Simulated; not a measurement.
# Si8HW4C12 interface cell: relaxing the atoms and single point

Aim: for Si8HW4C12 interface cell, 2 runs in a chain (relaxing the atoms and single point).

Program: an electronic-structure code. Level of theory: DFT PBE, scalar-relativistic, plane waves, PAW. These are calculated values, not measurements.

### Step 1. Starting point

Symmetry: P3m1, No. 156, trigonal system. The conventional cell has a = 3.081 Å, b = 3.081 Å, c = 42.619 Å, α = 90.00°, β = 90.00°, γ = 120.00°. H (site symmetry 3m) has 1 C at 1.10 Å as nearest neighbours. Around C (site symmetry 3m) lie 1 H at 1.10 Å. Around Si (site symmetry 3m) lie 4 C at 1.89 Å. C (site symmetry 3m) is surrounded by 4 Si at 1.89 Å. Only part of the 25 independent sites is listed.

Structure file:

```
H C Si W
1.0
     3.08100    0.00000    0.00000
    -1.54050    2.66822    0.00000
     0.00000    0.00000   42.61906
H C Si W
1 12 8 4
Cartesian
  0.0000 0.0000 6.0000
  0.0000 0.0000 7.1000
  0.0000 1.7788 9.6213
  0.0000 0.0000 12.1425
  1.5405 0.8894 14.6637
  0.0000 0.0000 17.1850
  0.0000 1.7788 19.7063
  0.0000 0.0000 22.2275
  1.5405 0.8894 24.7487
  1.5405 0.8894 26.6791
  1.5405 0.8894 29.5191
  1.5405 0.8894 32.3591
  1.5405 0.8894 35.1991
  0.0000 1.7788 7.7303
  0.0000 0.0000 10.2516
  1.5405 0.8894 12.7728
  0.0000 0.0000 15.2941
  0.0000 1.7788 17.8153
  0.0000 0.0000 20.3366
  1.5405 0.8894 22.8578
  0.0000 0.0000 25.3791
  0.0000 0.0000 28.0991
  0.0000 0.0000 30.9391
  0.0000 0.0000 33.7791
  0.0000 0.0000 36.6191
```

### Step 2. Relaxing the atoms: Si8HW4C12 interface cell, no spin

Contents of input.yaml:

```yaml
crystal:
  lattice:
    - [3.081, 0.0, 0.0]
    - [-1.5405, 2.6682242691, 0.0]
    - [0.0, 0.0, 42.6190625]
  atoms:
    - { symbol: H, position: [0.0, 0.0, 0.1407820737] }
    - { symbol: C, position: [0.0, 0.0, 0.1665921206] }
    - { symbol: Si, position: [0.3333333333, 0.6666666667, 0.1813815707] }
    - { symbol: C, position: [0.3333333333, 0.6666666667, 0.2257499212] }
    - { symbol: Si, position: [0.0, 0.0, 0.2405393713] }
    - { symbol: C, position: [0.0, 0.0, 0.2849077218] }
    - { symbol: Si, position: [0.6666666667, 0.3333333333, 0.2996971719] }
    - { symbol: C, position: [0.6666666667, 0.3333333333, 0.3440655223] }
    - { symbol: Si, position: [0.0, 0.0, 0.3588549725] }
    - { symbol: C, position: [0.0, 0.0, 0.4032233229] }
    - { symbol: Si, position: [0.3333333333, 0.6666666667, 0.418012773] }
    - { symbol: C, position: [0.3333333333, 0.6666666667, 0.4623811235] }
    - { symbol: Si, position: [0.0, 0.0, 0.4771705736] }
    - { symbol: C, position: [0.0, 0.0, 0.521538924] }
    - { symbol: Si, position: [0.6666666667, 0.3333333333, 0.5363283742] }
    - { symbol: C, position: [0.6666666667, 0.3333333333, 0.5806967246] }
    - { symbol: Si, position: [0.0, 0.0, 0.5954861748] }
    - { symbol: C, position: [0.6666666667, 0.3333333333, 0.6259889574] }
    - { symbol: W, position: [0.0, 0.0, 0.6593073815] }
    - { symbol: C, position: [0.6666666667, 0.3333333333, 0.6926258056] }
    - { symbol: W, position: [0.0, 0.0, 0.7259442298] }
    - { symbol: C, position: [0.6666666667, 0.3333333333, 0.7592626539] }
    - { symbol: W, position: [0.0, 0.0, 0.792581078] }
    - { symbol: C, position: [0.6666666667, 0.3333333333, 0.8258995021] }
    - { symbol: W, position: [0.0, 0.0, 0.8592179263] }
scf:
  occupations: { method: gaussian, width: 0.05 }
output:
  forces: true
  stress: false
  eigenvalues: true
  write_density: true
  write_potential: true
  elf: true
  volumetric_format: npy
kpoints:
  mp_grid: { grid: [18, 18, 1] }
hamiltonian:
  xc: pbe
efield:
  axis: 3
  dipole_correction: true
relax:
  f_tol: 0.03
  adjacent_minimum: "off"
  max_steps: 120
```

Command:

```
> dft run input.yaml --threads 4 --pin off --max-ram 14336MiB --backend cpu --events-out ev --progress --plain --runs-dir out
```

Output:

```text
Warning: RAYON_NUM_THREADS=4 ignored (pool sized by the plan → 4); use --threads N
Engine: dft, x86_64-unknown-linux-gnu
Pseudopotentials: kind: paw
Pseudopotential: H, paw, valence charge 1, recommended cutoff 420 eV (normal), H.paw
Pseudopotential: C, paw, valence charge 4, recommended cutoff 420 eV (normal), C.paw
Pseudopotential: Si, paw, valence charge 4, recommended cutoff 420 eV (normal), Si.paw
Pseudopotential: W, paw, valence charge 14, recommended cutoff 420 eV (normal), W.paw
Functional definition: PBE
  parameter kappa = 0.804
  parameter beta = 0.06672455060314922
  exchange = pbe_x(kappa = kappa, mu = beta*pi^2/3)
  correlation = pbe_c(beta = beta)
Crystal: 25 atoms, lattice volume = 350.363 Å³
Basis set: ecut = 420 eV, 6791 PW (Γ), exchange–correlation on 48×48×576 points (8 copies of the dense FFT grid, shifted against one another)
Bands: 94, of which v1, the nominal top of the filled ones, is band 69 counted from 1 (68 counted from 0)
Symmetry: 6 space group operations
Space group: P3m1 (ITA 156), of the structure as read, at distance tolerance 7.0e-5 Å
k-points: 37 of 324 (time reversal used)
Non-local potential: H, projectors of the file, l = 0: 2, l = 1: 1
Non-local potential: C, projectors of the file, l = 0: 2, l = 1: 2, l = 2: 1
Non-local potential: Si, projectors of the file, l = 0: 2, l = 1: 2, l = 2: 2
Non-local potential: W, projectors of the file, l = 0: 3, l = 1: 2, l = 2: 2, l = 3: 1
PAW form: soft (Blöchl's): semilocal exchange-correlation on the pseudo side does not see the compensation charge
PAW one-centre angular grid: H, 110 points (default); XC on 64 Gauss nodes
PAW one-centre angular grid: C, 110 points (default); XC on 64 Gauss nodes
PAW one-centre angular grid: Si, 110 points (default); XC on 64 Gauss nodes
PAW one-centre angular grid: W, 590 points (default); XC on 64 Gauss nodes
Initial density: superposition of atomic densities (neutral atoms: chi_scale 0, normalization atom), corrected by the library's trained network
Initial wavefunctions: pseudopotential atomic-orbital guess
Functional: x = pbe(κ = 0.804, μ = 0.2195149727645171), c = pbe(β = 0.06672455060314922)
SCF iter   1: F=—  HF=-49650.741571 eV  |F-HF|=—  |Δ(HF+E_count)|=         —  Δρ=7.28e-3  dr2=8.40e0  ethr=1.77e-3  p=-0.114 e·Å  D=-5.89e-2 V/Å  ΔV_dip=2.51 eV  dr2_dipole=3.09e0  V_vac-E_F(+/−)=4.93/2.42 eV  ⟨swp⟩=7.4  Hψ=17786  notcnv=0  defer=270
efield: sawtooth ramp at fractional position 0.9500 (placed from the atoms, in the widest stretch of the axis that holds none; the zero of the levels goes with the place), width 0.1000; the density the first Hamiltonian is built on has a dipole p = -0.114 e·Å; the dipole correction subtracts the counter field D = -5.89e-2 V/Å, which shifts the + side's vacuum level by +2.51 eV against the − side's; the planar-averaged density in the ramp window peaks in size at 1.9e-3 e/Å³
preconditioner: auto → LDOS  [metal: Δε(μ)=0.012 eV  Ē_g=9.880 eV  σ=0.050 eV  W_gap=0.13  n_scr=30 (ndim 8)  ℏωp=20.3 eV  f_vac=0.225  D(μ)=4.97/eV (n_scr^D=20)  β→1.0]
SCF iter   2: F=—  HF=-49651.072749 eV  |F-HF|=—  |Δ(HF+E_count)|=   3.31e-1  Δρ=9.05e-3  dr2=1.09e1  ethr=1.77e-3  p=-0.033 e·Å  D=-1.71e-2 V/Å  ΔV_dip=0.73 eV  dr2_dipole=6.73e0  V_vac-E_F(+/−)=4.96/4.25 eV  ⟨swp⟩=2.7  Hψ=5110  notcnv=0  defer=663
SCF iter   3: F=—  HF=-49650.768368 eV  |F-HF|=—  |Δ(HF+E_count)|=   3.04e-1  Δρ=5.55e-3  dr2=2.02e0  ethr=1.77e-3  p=-0.076 e·Å  D=-3.93e-2 V/Å  ΔV_dip=1.67 eV  dr2_dipole=4.70e-1  V_vac-E_F(+/−)=4.94/3.29 eV  ⟨swp⟩=1.6  Hψ=4212  notcnv=0  defer=592
SCF iter   4: F=—  HF=-49650.663147 eV  |F-HF|=—  |Δ(HF+E_count)|=   1.05e-1  Δρ=2.81e-3  dr2=1.67e-1  ethr=1.48e-3  p=-0.184 e·Å  D=-9.51e-2 V/Å  ΔV_dip=4.05 eV  dr2_dipole=8.00e-2  V_vac-E_F(+/−)=5.04/1.02 eV  ⟨swp⟩=3.0  Hψ=5146  notcnv=0  defer=582
SCF iter   5: F=—  HF=-49650.636893 eV  |F-HF|=—  |Δ(HF+E_count)|=   2.63e-2  Δρ=1.45e-3  dr2=3.00e-2  ethr=1.22e-4  p=-0.140 e·Å  D=-7.24e-2 V/Å  ΔV_dip=3.09 eV  dr2_dipole=2.65e-3  V_vac-E_F(+/−)=4.99/1.93 eV  ⟨swp⟩=2.8  Hψ=5414  notcnv=0  defer=677
SCF iter   6: F=—  HF=-49650.636453 eV  |F-HF|=—  |Δ(HF+E_count)|=   4.40e-4  Δρ=1.18e-3  dr2=1.60e-2  ethr=2.19e-5  p=-0.134 e·Å  D=-6.94e-2 V/Å  ΔV_dip=2.96 eV  dr2_dipole=3.73e-4  V_vac-E_F(+/−)=4.99/2.06 eV  ⟨swp⟩=2.1  Hψ=4263  notcnv=0  defer=674
SCF iter   7: F=—  HF=-49650.635784 eV  |F-HF|=—  |Δ(HF+E_count)|=   6.68e-4  Δρ=8.64e-4  dr2=9.20e-3  ethr=1.17e-5  p=-0.139 e·Å  D=-7.18e-2 V/Å  ΔV_dip=3.06 eV  dr2_dipole=4.09e-3  V_vac-E_F(+/−)=4.98/1.95 eV  ⟨swp⟩=2.0  Hψ=4210  notcnv=0  defer=666
SCF iter   8: F=—  HF=-49650.635826 eV  |F-HF|=—  |Δ(HF+E_count)|=   4.13e-5  Δρ=7.96e-4  dr2=6.67e-3  ethr=6.72e-6  p=-0.134 e·Å  D=-6.90e-2 V/Å  ΔV_dip=2.94 eV  dr2_dipole=5.48e-3  V_vac-E_F(+/−)=4.98/2.07 eV  ⟨swp⟩=1.9  Hψ=3699  notcnv=0  defer=666
SCF iter   9: F=—  HF=-49650.635765 eV  |F-HF|=—  |Δ(HF+E_count)|=   6.05e-5  Δρ=6.59e-4  dr2=7.52e-3  ethr=4.87e-6  p=-0.134 e·Å  D=-6.90e-2 V/Å  ΔV_dip=2.94 eV  dr2_dipole=3.11e-3  V_vac-E_F(+/−)=4.99/2.08 eV  ⟨swp⟩=1.3  Hψ=3366  notcnv=0  defer=662
SCF iter  10: F=—  HF=-49650.635831 eV  |F-HF|=—  |Δ(HF+E_count)|=   6.54e-5  Δρ=4.91e-4  dr2=6.81e-3  ethr=4.87e-6  p=-0.133 e·Å  D=-6.85e-2 V/Å  ΔV_dip=2.92 eV  dr2_dipole=6.50e-3  V_vac-E_F(+/−)=4.99/2.10 eV  ⟨swp⟩=1.2  Hψ=2968  notcnv=0  defer=662
SCF iter  11: F=—  HF=-49650.635079 eV  |F-HF|=—  |Δ(HF+E_count)|=   7.52e-4  Δρ=4.37e-4  dr2=5.15e-3  ethr=4.87e-6  p=-0.137 e·Å  D=-7.08e-2 V/Å  ΔV_dip=3.02 eV  dr2_dipole=1.02e-3  V_vac-E_F(+/−)=4.99/2.00 eV  ⟨swp⟩=2.0  Hψ=3379  notcnv=0  defer=662
SCF iter  12: F=—  HF=-49650.634650 eV  |F-HF|=—  |Δ(HF+E_count)|=   4.28e-4  Δρ=2.10e-4  dr2=1.85e-3  ethr=3.76e-6  p=-0.142 e·Å  D=-7.34e-2 V/Å  ΔV_dip=3.13 eV  dr2_dipole=2.90e-4  V_vac-E_F(+/−)=4.99/1.89 eV  ⟨swp⟩=1.6  Hψ=3645  notcnv=0  defer=662
SCF iter  13: F=—  HF=-49650.634567 eV  |F-HF|=—  |Δ(HF+E_count)|=   8.37e-5  Δρ=1.41e-4  dr2=8.95e-4  ethr=1.35e-6  p=-0.144 e·Å  D=-7.45e-2 V/Å  ΔV_dip=3.17 eV  dr2_dipole=9.78e-5  V_vac-E_F(+/−)=4.99/1.85 eV  ⟨swp⟩=1.6  Hψ=3400  notcnv=0  defer=662
SCF iter  14: F=—  HF=-49650.634547 eV  |F-HF|=—  |Δ(HF+E_count)|=   1.98e-5  Δρ=1.17e-4  dr2=5.06e-4  ethr=6.53e-7  p=-0.144 e·Å  D=-7.42e-2 V/Å  ΔV_dip=3.16 eV  dr2_dipole=1.07e-4  V_vac-E_F(+/−)=4.99/1.86 eV  ⟨swp⟩=1.9  Hψ=3486  notcnv=0  defer=662
SCF iter  15: F=—  HF=-49650.634524 eV  |F-HF|=—  |Δ(HF+E_count)|=   2.30e-5  Δρ=9.45e-5  dr2=2.59e-4  ethr=3.70e-7  p=-0.145 e·Å  D=-7.50e-2 V/Å  ΔV_dip=3.20 eV  dr2_dipole=7.21e-6  V_vac-E_F(+/−)=4.99/1.82 eV  ⟨swp⟩=2.0  Hψ=4020  notcnv=0  defer=662
SCF iter  16: F=—  HF=-49650.634508 eV  |F-HF|=—  |Δ(HF+E_count)|=   1.61e-5  Δρ=7.30e-5  dr2=9.31e-5  ethr=1.89e-7  p=-0.144 e·Å  D=-7.43e-2 V/Å  ΔV_dip=3.17 eV  dr2_dipole=1.46e-5  V_vac-E_F(+/−)=4.99/1.85 eV  ⟨swp⟩=2.0  Hψ=3982  notcnv=0  defer=662
SCF iter  17: F=—  HF=-49650.634500 eV  |F-HF|=—  |Δ(HF+E_count)|=   8.08e-6  Δρ=5.29e-5  dr2=4.01e-5  ethr=6.79e-8  p=-0.145 e·Å  D=-7.49e-2 V/Å  ΔV_dip=3.19 eV  dr2_dipole=6.22e-7  V_vac-E_F(+/−)=4.99/1.83 eV  ⟨swp⟩=2.1  Hψ=3905  notcnv=0  defer=662
SCF iter  18: F=-49650.634480 eV  HF=-49650.634498 eV  |F-HF|=1.75e-5  |Δ(HF+E_count)|=   2.03e-6  Δρ=4.28e-5  dr2=1.89e-5  ethr=1.64e-8  p=-0.144 e·Å  D=-7.46e-2 V/Å  ΔV_dip=3.18 eV  dr2_dipole=1.29e-6  V_vac-E_F(+/−)=4.99/1.84 eV  ⟨swp⟩=26.9  Hψ=41065  notcnv=0
WARN: efield: at this solve's end the planar-averaged density reaches 2.03e-3 e/Å³ inside the ramp window [0.9265, 0.0735] (bound 1e-5 e/Å³); the window's nearer edge stands 2.87 Å from this solve's nearest atom along the axis. Its work functions, free energy, forces, stress, dipole, levels and responses can be off, and this figure does not tell by how much. The cell may have no vacuum along `efield.axis`. A short vacuum, a low `basis.ecutwfc` or `basis.ecutrho_ratio` and negative occupations (`scf.occupations.method`) can put density there. See the manual's quickstart, § The vacuum guard
SCF 1 converged in 18 iterations: F = -49650.634480 eV  dr2 = 1.89e-5
  Residual-converged pass: ⟨swp⟩=1.0  Hψ=3627  notcnv=0  max |occ|·‖R‖ = 7.1e-9 eV (tolerance 1.0e-8 eV)  dr2=1.89e-5  dr2_onsite=1.27e-7  max |Δocc| = 3.8e-10
relax step   1: F+E_penalty+E_count = -49650.63448029 eV  Δ(F+E_penalty+E_count) = +0.000e0 eV  max|allowed force component| = 4.277e0 eV/Å  Δτ_max = 0.0000 Å  (18 SCF iters, dr2 threshold 2.25e-5 eV, accepted)
[... 21 lines left out ...]
relax step   2: F+E_penalty+E_count = -49651.33111870 eV  Δ(F+E_penalty+E_count) = -6.966e-1 eV  max|allowed force component| = 2.381e0 eV/Å  Δτ_max = 0.1945 Å  (15 SCF iters, dr2 threshold 1.00e-4 eV, accepted)
[... 57 lines left out ...]
relax step   5: F+E_penalty+E_count = -49651.78607162 eV  Δ(F+E_penalty+E_count) = -1.523e-2 eV  max|allowed force component| = 1.053e0 eV/Å  Δτ_max = 0.1278 Å  (12 SCF iters, dr2 threshold 1.00e-4 eV, accepted)
[... 45 lines left out ...]
relax step   8: F+E_penalty+E_count = -49651.82919553 eV  Δ(F+E_penalty+E_count) = -9.249e-8 eV  max|allowed force component| = 2.156e-2 eV/Å  Δτ_max = 0.0000 Å  (4 SCF iters, accepted)
WARN: The output density's exchange-correlation potential varies sharply where the density is thin. Do not read a vacuum level from v_tot or v_xc, or from such a field of the output density. On a cell that repeats whose density bears no net charge and no dipole along the vacuum's axis use v_es (v_loc + v_h of the components); under efield.dipole_correction with no amplitude use v_es + v_field, which holds any external_charges[].barrier, or the levels of the report's work_function block, which leave it out; under a non-zero efield.amplitude the vacuum is tilted and has no level; on a cell that repeats and bears such a dipole with no correction it is tilted too, and efield.dipole_correction with no amplitude gives each side of its ramp a level where efield: is served; in a cell that repeats whose density bears a net charge (total_charge, or a fill off its count) it is curved and has none; of a slab under crystal.periodic whose density bears no net charge use v_es, which has a level on each side, short of where the two are joined; of another it falls or rises all the way out and has none; of a slab beside external_charges read slab_vacuum_level instead, which it has where they leave it neutral. The grid or the basis barely resolves most such structure, and the values can differ between equally converged runs; as a rule a tighter scf.convergence.dr2_threshold does not remove it. Where the density itself ripples (under the LDA too) a higher basis.ecutwfc lessens it. The files hold the spikes' plane waves up to the density's cutoff. Files: v_tot_of_output_density and the like, and their columns of v_z.tsv (output.write_potential); v_xc_of_output_density and the like, and their columns of v_comp_z.tsv (output.write_potential_components). Measured: with its Gaussian average of σ = 0.25 Å subtracted twice, the exchange-correlation potential is over 0.1 eV at 751 of the grid points where the equally averaged density (valence and model cores) is under 1e-3 e/Å³, and 0.416 eV at the most among them, at an averaged density of 3.9e-7 e/Å³. The input density's (outcome.potential() and, of a run that writes arrays, v_tot and v_xc) is over 0.1 eV, so measured, at 315 points of its own thin density, 0.450 eV at the most. See output.write_potential in the manual, Limitations
SCF converged after 4 iterations
Free energy (F): -49651.829196 eV
Harris-Foulkes:  -49651.829196 eV  (|F-HF|=5.34e-8)
Internal energy: -49651.822770 eV  (E = F + TS)
E sigma→0 (E₀):  -49651.825983 eV
Entropy (-TS):   -0.006425 eV (-0.257 meV/atom)
Fermi energy:    9.161444 eV
Dipole field:    D = -0.063395 V/Å  (p = -0.122747 e·Å, saw-weighted, corrected)
Work function:   Φ+ = 5.0374 eV (in doubt: plateau slope 2.4e-1 eV/Å)   Φ− = 2.3692 eV
Levels:          The Fermi level and band energies are counted from a zero that moves with the ramp; work functions are not
Vacuum region:   at the solve's end the planar-averaged density reaches 2.18e-3 e/Å³ inside the ramp window [0.9265, 0.0735] (bound 1e-5 e/Å³)
--- Per-component energies (eV) ---
  E_band       = -938.446359
  E_kinetic    = 3228.792296
  E_local      = -122187.834576  (includes V_loc(G=0)·N_el)
  E_nonlocal   = 519.152618
  E_hartree    = 60069.192318
  E_xc         = -2104.520113
  E_vxc        = -2068.831004  (∫ρ·V_xc dr)
  E_paw        = -39539.476061  (= ΣΔE_a)
  E_vpaw       = -595.844777  (= ΣTr[D̂ρ^β])
  E_aug_tail   = -0.001380  (compensation charges beyond the density's cutoff)
  E_efield     = 0.003891  (sawtooth field / dipole correction)
  E_vefield    = 27.777802  (∫n·V_field dr)
  E_ewald      = 50362.868236
  E_smearing   = -0.006425  (= −TS)
  E_closure    = 0.000000  (closes the sum)
  Σ components = -49651.829196   (vs F -49651.829196, Δ=0.00e0)
--- Forces (eV/Å), atoms counted from 1 ---
  atom   1  H      0.00000000    -0.00000000     0.00042039
  atom   2  C     -0.00000000     0.00000000    -0.00228283
  atom   3  Si     0.00000000    -0.00000000    -0.00127928
  atom   4  C      0.00000000    -0.00000000     0.00338377
  atom   5  Si     0.00000000     0.00000000    -0.00157309
  atom   6  C      0.00000000    -0.00000000     0.00090762
  atom   7  Si    -0.00000000     0.00000000    -0.00102804
  atom   8  C      0.00000000     0.00000000    -0.00025603
  atom   9  Si     0.00000000    -0.00000000     0.00009985
  atom  10  C     -0.00000000     0.00000000    -0.00251241
  atom  11  Si     0.00000000    -0.00000000     0.00281185
  atom  12  C      0.00000000    -0.00000000    -0.00449215
  atom  13  Si    -0.00000000     0.00000000     0.00581156
  atom  14  C      0.00000000    -0.00000000    -0.00648343
  atom  15  Si    -0.00000000     0.00000000     0.02033588
  atom  16  C     -0.00000000     0.00000000     0.00530228
  atom  17  Si     0.00000000    -0.00000000    -0.00959199
  atom  18  C     -0.00000000     0.00000000    -0.01411519
  atom  19  W      0.00000000    -0.00000000     0.01161655
  atom  20  C      0.00000000    -0.00000000     0.01041572
  atom  21  W      0.00000000    -0.00000000    -0.02154893
  atom  22  C      0.00000000    -0.00000000     0.00299609
  atom  23  W      0.00000000    -0.00000000    -0.00966751
  atom  24  C      0.00000000    -0.00000000    -0.00303693
  atom  25  W      0.00000000    -0.00000000     0.01413645
  max |Σ_I F_I| component: 3.70e-4 eV/Å
--- Band table (eV; the first three rows and the last of 37) ---
[... 4 lines left out ...]
--- Relaxed structure (8 steps of the walk, 8 accepted, 0 SCFs on fresh bases) ---
  F+E_penalty+E_count = -49651.82919553 eV   max|allowed force component| = 2.156e-2 eV/Å
  atoms:
    - { symbol: H, position: [2.3248485833436437e-17, 4.884981308376539e-17, 0.1380304443330571] }
    - { symbol: C, position: [2.3435434225843953e-17, 4.884981308376539e-17, 0.16396222170653774] }
    - { symbol: Si, position: [0.3333333333333334, 0.6666666666666669, 0.17815768463909068] }
    - { symbol: C, position: [0.3333333333333334, 0.6666666666666669, 0.22273440175839201] }
    - { symbol: Si, position: [2.307418075298205e-17, 4.884981308376539e-17, 0.23767424408640253] }
    - { symbol: C, position: [2.3171320949335846e-17, 4.884981308376539e-17, 0.28210584692007534] }
    - { symbol: Si, position: [0.6666666666666667, 0.3333333333333335, 0.29713736122529233] }
    - { symbol: C, position: [0.6666666666666667, 0.3333333333333335, 0.34172302201880733] }
    - { symbol: Si, position: [2.4008551164548793e-17, 4.884981308376539e-17, 0.35659825572064885] }
    - { symbol: C, position: [2.412839740223844e-17, 4.884981308376539e-17, 0.40104464337505336] }
    - { symbol: Si, position: [0.3333333333333334, 0.6666666666666669, 0.41606892108100435] }
    - { symbol: C, position: [0.3333333333333334, 0.6666666666666669, 0.46065861323788265] }
    - { symbol: Si, position: [2.4938217987121142e-17, 4.884981308376539e-17, 0.47551920453738267] }
    - { symbol: C, position: [2.5099079929947848e-17, 4.884981308376539e-17, 0.5199922993548829] }
    - { symbol: Si, position: [0.6666666666666667, 0.3333333333333335, 0.5349023796462734] }
    - { symbol: C, position: [0.6666666666666667, 0.3333333333333335, 0.5797802890612725] }
    - { symbol: Si, position: [2.943093768681662e-17, 4.884981308376539e-17, 0.5967602168052004] }
    - { symbol: C, position: [0.6666666666666667, 0.3333333333333335, 0.6376171959366234] }
    - { symbol: W, position: [3.3281079500628156e-17, 4.884981308376539e-17, 0.6630884233243867] }
    - { symbol: C, position: [0.6666666666666667, 0.3333333333333335, 0.6979771980326891] }
    - { symbol: W, position: [3.3034788996751714e-17, 4.88498130837654e-17, 0.7295649008436351] }
    - { symbol: C, position: [0.6666666666666667, 0.3333333333333335, 0.762888033511926] }
    - { symbol: W, position: [3.180365435971836e-17, 4.88498130837654e-17, 0.7954001021273153] }
    - { symbol: C, position: [0.6666666666666667, 0.3333333333333335, 0.8289672568507166] }
    - { symbol: W, position: [2.849542036368641e-17, 4.884981308376539e-17, 0.8598828110654541] }
```

Wall time 9.5 min (4 threads of Intel Xeon Platinum 8488C (Sapphire Rapids), shared host); peak memory 1.7 GiB.

The steps of the relaxation:

| step | energy from step 1 (eV/cell) | largest force component (eV/Å) |
| --- | --- | --- |
| 1 | 0.0000 | 4.2771 |
| 2 | -0.6966 | 2.3814 |
| 3 | -1.0470 | 1.4239 |
| 4 | -1.1364 | 0.9512 |
| 5 | -1.1516 | 1.0532 |
| 6 | -1.1940 | 0.1328 |
| 7 | -1.1947 | 0.0216 |
| 8 | -1.1947 | 0.0216 |

Step 1 is the start.

The cell repeats along c, and a dipole correction in the vacuum removes the field between the copies.

Density in a lattice plane of the grid's cell (edges 3.08 and 42.62 Å, at 0.000 of the third edge), which holds H and C and Si and W.

Ten even steps from ' ' (0.00 e/Å³) to '@' (5.03 e/Å³):
```
            
            
@@**      **
%%%%..  ..%%
::..      ..
            
%%==..  ..==
            
            
....      ..
            
--::      ::
    ..  ..  
....      ..
            
            
--..      ..
            
            
            
```
Columns run along the first of these edges and rows up along the second, over one cell in 6 and 20 even steps from the bottom left corner. Atoms in the plane (fractional): H at (0.00, 0.14), C at (0.00, 0.16), Si at (0.00, 0.24), C at (0.00, 0.28), Si at (0.00, 0.36), C at (0.00, 0.40), Si at (0.00, 0.48), C at (0.00, 0.52), Si at (0.00, 0.60), W at (0.00, 0.66), W at (0.00, 0.73), W at (0.00, 0.80), W at (0.00, 0.86).

ELF in the same plane.

Ten even steps from ' ' (0.00) to '@' (0.92):
```
            
    ::==::  
**##::==::##
..##::--::##
==::--++--::
----******--
##++--**--++
==--**==**--
::::::--::::
@@%%--  --%%
..--++**++--
  ####--####
::++%%##%%++
**##**--**##
**==--::--==
    ::==::  
@@%%==..==%%
--..      ..
            
            
```
Columns run along the first of these edges and rows up along the second, over one cell in 6 and 20 even steps from the bottom left corner. Atoms in the plane (fractional): H at (0.00, 0.14), C at (0.00, 0.16), Si at (0.00, 0.24), C at (0.00, 0.28), Si at (0.00, 0.36), C at (0.00, 0.40), Si at (0.00, 0.48), C at (0.00, 0.52), Si at (0.00, 0.60), W at (0.00, 0.66), W at (0.00, 0.73), W at (0.00, 0.80), W at (0.00, 0.86).

Both are smooth fields of the valence electrons: close to the nuclei they are not physical.

Maxima of ELF outside the ion cores: 1.00 at H; 0.94 on the C–Si line, 0.9 Å from C.

(Part 1 of 2 ends here.)
